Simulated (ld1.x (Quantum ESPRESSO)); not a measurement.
# An ultrasoft potential for Pm, from input to tests, part 2 of 2

Aim: build the potential from the settings below, then test how well it stands in for the atom: other configurations, scattering, ghost states and the plane-wave cutoff that it needs.

ld1.x (Quantum ESPRESSO) 7.5; PBE, scalar-relativistic. Earlier steps stand in the parts before.

### 3 Configuration tests

The input, Pm.test.in:

```
 &input
   title='Pm', zed=61., rel=1, dft='PBE', iswitch=2,
   config='[Xe] 4f5 5d0 6s2 6p0'
 /
 &test
   file_pseudo='Pm.UPF', nconf=8,
   configts(1)='4f5 5s2 5p6 5d0 6s2 6p0',
   configts(2)='4f5 5s2 5p6 5d0 6s1 6p0',
   configts(3)='4f5 5s2 5p6 5d0 6s0 6p0',
   configts(4)='4f4 5s2 5p6 5d0 6s0 6p0',
   configts(5)='4f4 5s2 5p6 5d1 6s1 6p0',
   configts(6)='4f5 5s2 5p6 5d1 6s0 6p0',
   configts(7)='4f4 5s2 5p6 5d1 6s2 6p0',
   configts(8)='4f5 5s2 5p6 5d0 6s0 6p1'
 /
```

Started as:

```console
$ ld1.x < Pm.test.in > Pm.test.out
```

Pm.test.out, the pseudopotential blocks, each with the warnings that came before it:

```text
     ---------------------- Testing the pseudopotential ----------------------

     Pm
     scalar relativistic calculation

     atomic number is 61.00   valence charge is 15.00
     dft =PBE   lsd =0 sic =0 latt =0  beta=0.20 tr2=1.0E-14
     mesh =1259 r(mesh) = 100.89962 xmin = -7.00 dx = 0.01250

     n l     nl             e AE (Ry)        e PS (Ry)    De AE-PS (Ry)
     4 3     4F   1( 5.00)       -0.15819       -0.15815       -0.00004
     1 0     5S   1( 2.00)       -3.07751       -3.07749       -0.00002
     2 1     5P   1( 6.00)       -1.66629       -1.66627       -0.00002
     3 2     5D   1( 0.00)       -0.13249       -0.13249       -0.00000
     2 0     6S   1( 2.00)       -0.26032       -0.26032       -0.00001
     3 1     6P   1( 0.00)       -0.08965       -0.08965       -0.00000

     eps = 5.5E-15  iter =  9

     Etot =  -20041.139296 Ry,  -10020.569648 Ha, -272673.591103 eV
     Etotps =  -192.053199 Ry,     -96.026600 Ha,   -2613.016890 eV

     Ekin =      40.123869 Ry,      20.061935 Ha,     545.913055 eV
     Encl =    -313.422161 Ry,    -156.711080 Ha,   -4264.325734 eV
     Ehrt =     123.224176 Ry,      61.612088 Ha,    1676.550320 eV
     Ecxc =     -78.212832 Ry,     -39.106416 Ha,   -1064.139791 eV
     (Ecc =     -54.301397 Ry,     -27.150699 Ha,    -738.808148 eV)
     Epseu=      36.233748 Ry,      18.116874 Ha,     492.985260 eV

     ---------------------- End of pseudopotential test ----------------------

     ---------------------- Testing the pseudopotential ----------------------

     Pm
     [...]
     n l     nl             e AE (Ry)        e PS (Ry)    De AE-PS (Ry)
     4 3     4F   1( 5.00)       -0.59916       -0.59940        0.00023
     1 0     5S   1( 2.00)       -3.52342       -3.52304       -0.00038
     2 1     5P   1( 6.00)       -2.11112       -2.11058       -0.00054
     3 2     5D   1( 0.00)       -0.53395       -0.53468        0.00073
     2 0     6S   1( 1.00)       -0.61079       -0.61067       -0.00012
     3 1     6P   1( 0.00)       -0.38764       -0.38784        0.00020

     eps = 8.4E-16  iter =  9

     Etot =  -20040.707645 Ry,  -10020.353822 Ha, -272667.718180 eV
     Etotps =  -191.621434 Ry,     -95.810717 Ha,   -2607.142429 eV
     dEtot_ae =       0.431652 Ry
     dEtot_ps =       0.431765 Ry,   Delta E=      -0.000113 Ry

     [...]
     ---------------------- End of pseudopotential test ----------------------

     ---------------------- Testing the pseudopotential ----------------------

     Pm
     [...]
     n l     nl             e AE (Ry)        e PS (Ry)    De AE-PS (Ry)
     4 3     4F   1( 5.00)       -1.11651       -1.11943        0.00292
     1 0     5S   1( 2.00)       -4.04600       -4.04532       -0.00068
     2 1     5P   1( 6.00)       -2.62929       -2.62807       -0.00122
     3 2     5D   1( 0.00)       -0.99993       -1.00050        0.00057
     2 0     6S   1( 0.00)       -0.99884       -0.99852       -0.00032
     3 1     6P   1( 0.00)       -0.71435       -0.71464        0.00029

     eps = 7.9E-15  iter = 12

     Etot =  -20039.903542 Ry,  -10019.951771 Ha, -272656.777802 eV
     Etotps =  -190.817267 Ry,     -95.408633 Ha,   -2596.201174 eV
     dEtot_ae =       1.235755 Ry
     dEtot_ps =       1.235932 Ry,   Delta E=      -0.000178 Ry

     [...]
     ---------------------- End of pseudopotential test ----------------------

     ---------------------- Testing the pseudopotential ----------------------

     Pm
     [...]
     n l     nl             e AE (Ry)        e PS (Ry)    De AE-PS (Ry)
     4 3     4F   1( 4.00)       -2.32653       -2.40285        0.07632  !
     1 0     5S   1( 2.00)       -5.09144       -5.12184        0.03040  !
     2 1     5P   1( 6.00)       -3.60435       -3.62686        0.02251  !
     3 2     5D   1( 0.00)       -1.78589       -1.78759        0.00170
     2 0     6S   1( 0.00)       -1.59068       -1.61553        0.02486  !
     3 1     6P   1( 0.00)       -1.22427       -1.18845       -0.03582  !

     eps = 3.3E-15  iter = 14

     Etot =  -20038.198647 Ry,  -10019.099323 Ha, -272633.581524 eV
     Etotps =  -189.081291 Ry,     -94.540645 Ha,   -2572.582015 eV
     dEtot_ae =       2.940650 Ry
     dEtot_ps =       2.971909 Ry,   Delta E=      -0.031259 Ry

     [...]
     ---------------------- End of pseudopotential test ----------------------

     Warning: n=4, l=3 expected 0 nodes, found 1
     ---------------------- Testing the pseudopotential ----------------------

     Pm
     [...]
     n l     nl             e AE (Ry)        e PS (Ry)    De AE-PS (Ry)
     4 3     4F   1( 4.00)       -1.00049       -1.03646        0.03597  !
     1 0     5S   1( 2.00)       -3.77413       -3.78184        0.00772  !
     2 1     5P   1( 6.00)       -2.31312       -2.31807        0.00495
     3 2     5D   1( 1.00)       -0.62818       -0.61390       -0.01428  !
     2 0     6S   1( 1.00)       -0.65339       -0.65846        0.00507  !
     3 1     6P   1( 0.00)       -0.41185       -0.39738       -0.01448  !

     eps = 2.6E-15  iter = 17

     Etot =  -20040.492897 Ry,  -10020.246448 Ha, -272664.796387 eV
     Etotps =  -191.380816 Ry,     -95.690408 Ha,   -2603.868655 eV
     dEtot_ae =       0.646400 Ry
     dEtot_ps =       0.672383 Ry,   Delta E=      -0.025983 Ry

     [...]
     ---------------------- End of pseudopotential test ----------------------

     ---------------------- Testing the pseudopotential ----------------------

     Pm
     [...]
     n l     nl             e AE (Ry)        e PS (Ry)    De AE-PS (Ry)
     4 3     4F   1( 5.00)       -0.47134       -0.49716        0.02582  !
     1 0     5S   1( 2.00)       -3.38825       -3.39282        0.00457
     2 1     5P   1( 6.00)       -1.98429       -1.98584        0.00156
     3 2     5D   1( 1.00)       -0.44736       -0.44017       -0.00719  !
     2 0     6S   1( 0.00)       -0.55164       -0.55135       -0.00029
     3 1     6P   1( 0.00)       -0.34411       -0.34207       -0.00204

     eps = 4.5E-15  iter = 14

     Etot =  -20040.616796 Ry,  -10020.308398 Ha, -272666.482122 eV
     Etotps =  -191.527024 Ry,     -95.763512 Ha,   -2605.857910 eV
     dEtot_ae =       0.522500 Ry
     dEtot_ps =       0.526175 Ry,   Delta E=      -0.003675 Ry

     [...]
     ---------------------- End of pseudopotential test ----------------------

     ---------------------- Testing the pseudopotential ----------------------

     Pm
     [...]
     n l     nl             e AE (Ry)        e PS (Ry)    De AE-PS (Ry)
     4 3     4F   1( 4.00)       -0.54971       -0.57776        0.02805  !
     1 0     5S   1( 2.00)       -3.32304       -3.32812        0.00508  !
     2 1     5P   1( 6.00)       -1.86282       -1.86587        0.00305
     3 2     5D   1( 1.00)       -0.20848       -0.19333       -0.01515  !
     2 0     6S   1( 2.00)       -0.28895       -0.29115        0.00220
     3 1     6P   1( 0.00)       -0.09840       -0.08998       -0.00842  !

     eps = 7.4E-16  iter = 18

     Etot =  -20040.960291 Ry,  -10020.480145 Ha, -272671.155609 eV
     Etotps =  -191.851683 Ry,     -95.925841 Ha,   -2610.275123 eV
     dEtot_ae =       0.179006 Ry
     dEtot_ps =       0.201516 Ry,   Delta E=      -0.022511 Ry

     [...]
     ---------------------- End of pseudopotential test ----------------------

     ---------------------- Testing the pseudopotential ----------------------

     Pm
     [...]
     n l     nl             e AE (Ry)        e PS (Ry)    De AE-PS (Ry)
     4 3     4F   1( 5.00)       -0.68505       -0.69923        0.01419  !
     1 0     5S   1( 2.00)       -3.61233       -3.61280        0.00048
     2 1     5P   1( 6.00)       -2.19796       -2.19725       -0.00072
     3 2     5D   1( 0.00)       -0.60081       -0.59854       -0.00227
     2 0     6S   1( 0.00)       -0.66019       -0.66047        0.00028
     3 1     6P   1( 1.00)       -0.43491       -0.43428       -0.00063

     eps = 4.3E-15  iter = 12

     Etot =  -20040.483290 Ry,  -10020.241645 Ha, -272664.665682 eV
     Etotps =  -191.396739 Ry,     -95.698370 Ha,   -2604.085300 eV
     dEtot_ae =       0.656006 Ry
     dEtot_ps =       0.656460 Ry,   Delta E=      -0.000454 Ry

     [...]
     ---------------------- End of pseudopotential test ----------------------
```

Excitation and ionisation energies from 4f5 5s2 5p6 5d0 6s2 6p0, with the error of the potential. A star marks tests that logged a warning.

```csv
valence configuration,charge,ΔE all-electron (eV),error AE − PS (meV)
4f5 5s2 5p6 5d0 6s1 6p0,+1,5.873,-1.5
4f5 5s2 5p6 5d0 6s0 6p0,+2,16.813,-2.4
4f4 5s2 5p6 5d0 6s0 6p0,+3,40.010,-425
4f4 5s2 5p6 5d1 6s1 6p0 *,+1,8.795,-354
4f5 5s2 5p6 5d1 6s0 6p0,+1,7.109,-50
4f4 5s2 5p6 5d1 6s2 6p0,0,2.436,-306
4f5 5s2 5p6 5d0 6s0 6p1,+1,8.925,-6.2
```

### 4 Logarithmic derivatives

Taken from the files of the generation run. The phase is arctan(r·u′/u) with u = r·R, unwrapped, with energies in Ry. A pole is an energy at which the radial function vanishes at the test radius. The pseudo phase is shifted by a multiple of π to meet the all-electron one at the reference energy. Levels narrower than the energy grid can be missing from the poles. The last column is the largest difference on the grid between −1 and +1 Ry.

| channel | radius (bohr) | reference (Ry) | poles AE | poles PS | window around the reference with phases within 0.05 rad (Ry) | largest difference near zero (rad) |
| --- | --- | --- | --- | --- | --- | --- |
| s | 3.35 | -0.26 | -3.05, 1.65 | -3.05, 1.61, 3.72 | below 2.7 | 0.002 |
| p | 3.35 | -0.09 | -1.58, 2.68 | -1.58, 2.70 | below 4.9 | 0.001 |
| d | 3.35 | -0.13 | 0.41, 4.56 | 0.41, 4.34 | below 2.0 | 0.000 |
| f | 3.35 | -0.16 | -0.13, 2.70 | -0.13, 2.70 | below 4.6 | 0.001 |

Phases (rad) along the scan:

```
E (Ry)    s AE    s PS    f AE    f PS
 -5.00   1.425   1.425   1.444   1.444
 -4.48   1.414   1.414   1.437   1.437
 -3.96   1.399   1.399   1.429   1.429
 -3.44   1.370   1.370   1.421   1.421
 -2.92  -1.719  -1.719   1.410   1.410
 -2.40  -1.779  -1.779   1.396   1.396
 -1.88  -1.823  -1.823   1.378   1.378
 -1.36  -1.891  -1.891   1.353   1.353
 -0.84  -2.036  -2.036   1.313   1.313
 -0.32  -2.545  -2.545   1.191   1.191
  0.20  -4.035  -4.036  -1.910  -1.910
  0.72  -4.505  -4.507  -2.174  -2.174
  1.24  -4.649  -4.653  -3.323  -3.324
  1.76  -4.726  -4.733  -4.384  -4.385
  2.28  -4.786  -4.804  -4.621  -4.621
  2.80  -4.848  -4.920  -4.729  -4.729
  3.32  -4.940  -7.080  -4.816  -4.816
  3.84  -5.149  -7.901  -4.935  -4.933
  4.36  -6.123  -8.071  -5.278  -5.264
  4.88  -7.378  -8.523  -7.033  -6.984
```

### 5 Cutoff and ghost test in a Bessel basis

A separate test, outside the generator: the pseudo-atom's Hamiltonian at the reference potential is diagonalised in spherical Bessel functions j_l(qr) that vanish at 20 bohr, with q² up to the cutoff.

All-electron valence levels (Ry): 5s -3.0775, 6s -0.2603, 5p -1.6663, 6p -0.0896, 5d -0.1325, 4f -0.1582. The lowest levels of each channel (Ry) by cutoff; the last column sums, over occupied levels, occupation times the distance from the level at 400 Ry. A positive value at high cutoff is not a bound level.

```
cutoff (Ry)     s #1     s #2     p #1     p #2     d #1     f #1  Σ f·Δε (mRy)
          8  -3.0617  -0.2564  -1.6323  -0.0817  -0.1300   0.0901        1485.0
         12  -3.0767  -0.2595  -1.6634  -0.0867  -0.1324   0.0901        1261.9
         18  -3.0774  -0.2602  -1.6660  -0.0892  -0.1325   0.0900        1243.4
         25  -3.0775  -0.2603  -1.6662  -0.0896  -0.1325   0.0899        1240.9
         35  -3.0775  -0.2603  -1.6663  -0.0896  -0.1325  -0.0830         376.3
         40  -3.0775  -0.2603  -1.6663  -0.0896  -0.1325  -0.1303         139.7
         50  -3.0775  -0.2603  -1.6663  -0.0896  -0.1325  -0.1568           7.3
         60  -3.0775  -0.2603  -1.6663  -0.0896  -0.1325  -0.1573           4.7
         80  -3.0775  -0.2603  -1.6663  -0.0896  -0.1325  -0.1581           0.8
        100  -3.0775  -0.2603  -1.6663  -0.0896  -0.1325  -0.1581           0.5
        400  -3.0775  -0.2603  -1.6663  -0.0896  -0.1325  -0.1582           0.0
```

The sum stays within 10 mRy from 50 Ry and within 1 mRy from 80 Ry. The sum leaves out empty levels, which can need more. Ghost test: no level below the all-electron spectrum of its channel (s, p, d, f tested).

### 6 What came out

The summary covers parts 1 to 2.

| quantity | value |
| --- | --- |
| cutoffs for 10 and 1 mRy, occupied levels | 50 Ry and 80 Ry |
| bound ghosts | none found |
| largest test error (AE − PS) | -425 meV, for 4f4 5s2 5p6 5d0 6s0 6p0 |
| largest phase difference near zero energy, channels read | 0.002 rad |
| lowest eigenvalue of the overlap (Bessel basis) | 0.059 (p) |
| density cutoff estimated by the generator | 359 Ry |

In words: By total energies transferability is poor: the largest error is 425 meV on 40.0 eV, for 4f4 5s2 5p6 5d0 6s0 6p0. The potential is of middling hardness: the looser tolerance needs 50 Ry. The slowest occupied level is 4f: taken alone it needs 55 Ry to come within 1 mRy, against 15 Ry for 5p. It is free of bound ghosts as far as tested. Near zero energy the phases of the channels with partial waves agree within 0.002 rad. All of this concerns the isolated atom, not yet a solid.

The run behind this took 2.2 s of wall time on one thread of Arm Neoverse V2. The machine was shared, so the time is rough.
